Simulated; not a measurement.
# AuF3: levels of theory, part 2 of 2

The task, for AuF3: compare levels of theory; the runs are relaxing the atoms, batch in weak fields and harmonic vibrations.

DFT B3LYP, Gaussian basis def2-TZVPP, and further levels as typed in the inputs. The steps go on from the part before.

### Step 9. Batch in weak fields

It takes final geometries of earlier steps.

input.yaml reads:

```yaml
hamiltonian:
  xc: { name: wB97X-V }
batch:
  members: [f0p.yaml, f0m.yaml, f1p.yaml, f1m.yaml, f2p.yaml, f2m.yaml]
output:
  forces: true
scf:
  lower_state_search: "off"
# f0m.yaml, one of 6 members:
crystal:
  periodic: [false, false, false]
  atoms:
    - { symbol: Au, position_ang: [0.0, 0.0, -0.00020895] }
    - { symbol: F, position_ang: [1.21499789, 0.0, 1.42260363] }
    - { symbol: F, position_ang: [-1.21499789, 0.0, 1.42260363] }
    - { symbol: F, position_ang: [0.0, 0.0, -1.89499831] }
basis:
  gaussian:
    orbitals: def2-TZVPP
    point_charges:
      - { charge: 2.500062, position_ang: [60.0, 0.0, 0.2375] }
      - { charge: -2.500062, position_ang: [-60.0, 0.0, 0.2375] }
```

The program printed, cut to the lines that bear on the results:

```text
Warning: RAYON_NUM_THREADS=4 ignored (pool sized by the plan → 4); use --threads N
[...]
Functional definition: wB97X-V
[...]
      + integral(e_c_pw_opposite_spin*poly(b97_u_opposite, cos0, cos1)) + vv10(b, c)
[...]
      + integral(e_c_pw_opposite_spin*poly(b97_u_opposite, cos0, cos1)) + vv10(b, c)
[...]
      + integral(e_c_pw_opposite_spin*poly(b97_u_opposite, cos0, cos1)) + vv10(b, c)
[...]
      + integral(e_c_pw_opposite_spin*poly(b97_u_opposite, cos0, cos1)) + vv10(b, c)
[...]
      + integral(e_c_pw_opposite_spin*poly(b97_u_opposite, cos0, cos1)) + vv10(b, c)
[...]
      + integral(e_c_pw_opposite_spin*poly(b97_u_opposite, cos0, cos1)) + vv10(b, c)
Member 0: Total energy: -11840.66812118 eV, -435.1365275604 hartree
Member 0: Atom 0 at     0.000000     0.000000    -0.000209 Å, force     0.026996    -0.000000     0.000076 eV/Å
[...]
Member 4: Atom 2 at    -1.214998     0.000000     1.422604 Å, force     0.005222    -0.000000    -0.008314 eV/Å
Member 4: Atom 3 at     0.000000     0.000000    -1.894998 Å, force     0.000000     0.000000    -0.025288 eV/Å
Member 4: Dipole moment:    -0.000000     0.000000    -0.174519 e Å
Member 4: Checks for a lower state left out: stability, starts, cluster_reference, orbital_swaps, neighbouring_geometries, increment
Member 5: Total energy: -11840.67180371 eV, -435.1366628909 hartree
Member 5: Atom 0 at     0.000000     0.000000    -0.000209 Å, force    -0.000000     0.000000    -0.041781 eV/Å
Member 5: Atom 1 at     1.214998     0.000000     1.422604 Å, force     0.005379     0.000000     0.008405 eV/Å
Member 5: Atom 2 at    -1.214998     0.000000     1.422604 Å, force    -0.005379    -0.000000     0.008405 eV/Å
Member 5: Atom 3 at     0.000000     0.000000    -1.894998 Å, force     0.000000     0.000000     0.025000 eV/Å
Member 5: Dipole moment:     0.000000     0.000000    -0.193088 e Å
Member 5: Checks for a lower state left out: stability, starts, cluster_reference, orbital_swaps, neighbouring_geometries, increment
```

It took 23 s on 4 threads of Arm Neoverse V1, shared host; peak memory 0.9 GiB.

### Step 10. Harmonic vibrations

It takes the final geometry of step 9.

input.yaml reads:

```yaml
crystal:
  periodic: [false, false, false]
  atoms:
    - { symbol: Au, position_ang: [0.0, 0.0, -0.00020895] }
    - { symbol: F, position_ang: [1.21499789, 0.0, 1.42260363] }
    - { symbol: F, position_ang: [-1.21499789, 0.0, 1.42260363] }
    - { symbol: F, position_ang: [0.0, 0.0, -1.89499831] }
basis:
  gaussian: { orbitals: def2-TZVPP }
hamiltonian:
  xc: { name: wB97X-V }
phonons: {}
```

The run is started by

```
$ dft run input.yaml --threads 4 --pin off --max-ram 8192MiB --backend cpu --events-out ev --progress --plain --runs-dir out
```

The program printed, cut to the lines that bear on the results:

```text
Warning: RAYON_NUM_THREADS=4 ignored (pool sized by the plan → 4); use --threads N
[...]
Functional definition: wB97X-V
[...]
      + integral(e_c_pw_opposite_spin*poly(b97_u_opposite, cos0, cos1)) + vv10(b, c)
844 factors; their error is unknown
159 factors; integrals over basis functions are off by at most 9.2e-6 eV
[...]
mean field -11840.66805825 eV, -435.1365252477 hartree, gradient 3.6e-5 eV, S^2 0.000000; 0 other end points of the search recorded, 0 dependent functions left out
[...]
reference -11840.66805607 eV, -435.1365251675 hartree; 23, 23 occupied and 126, 126 virtual orbitals, 844 factors
[...]
844 factors; their error is unknown
159 factors; integrals over basis functions are off by at most 9.2e-6 eV
mean field -11840.66796750 eV, -435.1365219128 hartree, gradient 2.0e-6 eV, S^2 0.000000; 0 other end points of the search recorded, 0 dependent functions left out
[...]
reference -11840.66796532 eV, -435.1365218326 hartree; 23, 23 occupied and 126, 126 virtual orbitals, 844 factors
[...]
844 factors; their error is unknown
159 factors; integrals over basis functions are off by at most 9.3e-6 eV
mean field -11840.66803090 eV, -435.1365242426 hartree, gradient 1.7e-6 eV, S^2 0.000000; 0 other end points of the search recorded, 0 dependent functions left out
[...]
reference -11840.66802872 eV, -435.1365241624 hartree; 23, 23 occupied and 126, 126 virtual orbitals, 844 factors
WARN: phonons: modes at or below zero, which the zero-point energy, F, S and C_V leave out: 1, the lowest at -145.55 cm⁻¹. A minimum has none, and a first-order saddle one
Total energy: -11840.66805607 eV, -435.1365251675 hartree
Atom 0 at     0.000000     0.000000    -0.000209 Å, force    -0.000000     0.000000     0.000089 eV/Å
Atom 1 at     1.214998     0.000000     1.422604 Å, force     0.000055    -0.000000     0.000002 eV/Å
Atom 2 at    -1.214998     0.000000     1.422604 Å, force    -0.000055     0.000000     0.000002 eV/Å
Atom 3 at     0.000000     0.000000    -1.894998 Å, force     0.000000    -0.000000    -0.000093 eV/Å
Dipole moment:    -0.000000    -0.000000    -0.183798 e Å
Vibrations: -145.55 205.63 284.22 628.92 642.65 687.32 cm⁻¹, zero-point energy 0.151803 eV
```

It took 25 s on 4 threads of Arm Neoverse V1, shared host; peak memory 0.37 GiB.

Harmonic frequencies from the force constants, with rigid motions projected out (i: imaginary):

```csv
mode,cm⁻¹,IR (km/mol)
1,146i,10.0
2,206,12.2
3,284,1.2
4,629,49.8
5,643,41.0
6,687,76.8
```

### Step 11. Results

What follows sums up all 2 parts.

```
step                               level  energy above the lowest (eV)  charge  2S+1 typed  ⟨S²⟩  dipole (D)   time
   2    B3LYP, Gaussian basis def2-TZVPP                         0.000       0           1  0.00        0.94    7 s
   4    B3LYP, Gaussian basis def2-TZVPP                         0.000       0           1  0.00        0.94  9.9 s
   5     PBE0, Gaussian basis def2-TZVPP                         0.000       0           1  0.00        0.91  8.6 s
   7     PBE0, Gaussian basis def2-TZVPP                         0.000       0           1  0.00        0.91  9.9 s
   8  wB97X-V, Gaussian basis def2-TZVPP                         0.000       0           1  0.00        0.88   23 s
  10  wB97X-V, Gaussian basis def2-TZVPP                         0.000       0           1  0.00        0.88   25 s
```

Energies compare only among runs of one formula, size, charge, level and basis; each such set counts from its lowest member.

```
                      quantity             value
  mean polarisability (step 3)           5.02 Å³
 harmonic frequencies (step 4)  -129 to 647 cm⁻¹
    zero-point energy (step 4)          0.143 eV
  mean polarisability (step 6)           4.87 Å³
 harmonic frequencies (step 7)  -142 to 672 cm⁻¹
    zero-point energy (step 7)          0.149 eV
  mean polarisability (step 9)           4.81 Å³
harmonic frequencies (step 10)  -146 to 687 cm⁻¹
   zero-point energy (step 10)          0.152 eV
```

What this shows: In step 4 one mode is imaginary: a first-order saddle point. In step 7 one mode is imaginary: a first-order saddle point. In step 10 one mode is imaginary: a first-order saddle point.
